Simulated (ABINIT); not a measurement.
Here is an ABINIT 10.8.3 (patched build) calculation.

Contents of run.abi:

```
ndtset 2

pp_dirpath "./"
pseudos "Ga.GGA_PBE-JTH.xml, Sb.GGA_PBE-JTH_sp.xml"

acell 3*1.0
rprim
     7.7693629002     0.0000000000     0.0000000000
    -3.8846814595     6.7284656381     0.0000000000
     0.0000000000     0.0000000000     8.6106313086
ntypat 2
znucl 31 51
natom 3
typat 1 2 2
xred
            0.0            0.0            0.0
            1/3            2/3            1/2
            2/3            1/3            1/2

ecut 17.0
pawecutdg 34.0
pawxcdev 0

ngkpt 6 6 4
nshiftk 1
shiftk 0.0 0.0 0.0

ixc 11
vdw_xc 7

nband 20
occopt 3
tsmear 0.00183747

nstep 80
nnsclo 3

prteig 0
prtebands 0
prtwf 0
prtden 0
prtpot 0

kptopt1 1
tolvrs1 1.0e-11
prtwf1 1
tolwfr1 1.0e-14
nbdbuf1 4
nline1 6

rfphon2 1
rfatpol2 1 3
rfdir2 1 1 1
getwfk2 1
kptopt2 3
nqpt2 1
qpt2 1/2 0.0 0.0
tolvrs2 1.0e-7
```

Potentials or basis: JTH PAW PBE v2.0 sp.

Launch:

```bash
$ abinit run.abi > log 2>&1
```

Q: What does it give for the highest phonon frequency at the q point run?

A: 407 cm⁻¹.

Q: Predict the most unstable mode.

A: 198i cm⁻¹.

Q: Predict the pressure.

A: 46.0 GPa.

Q: Estimate the band gap on the k mesh.

A: None (metal or under the smearing width).

Stress tensor (GPa, compression positive):
```
69.87  0.00  0.00
 0.00 69.87  0.00
 0.00  0.00 -1.70
```

Caveat: the mesh is coarse for a metal's response; some modes are imaginary; the pressure on the cell as given is tens of GPa; this set keeps more shells in the core, which shifts pressures and gaps; pairwise dispersion overbinds metals, which lowers pressure and volume; the atomic spheres overlap. Spin-orbit coupling is left out, which matters for the levels of Sb.

Cost: the ABINIT run behind this took 18 min of wall time on one thread of AMD EPYC 9R45 (Zen 5). The host was shared, so the time is rough.
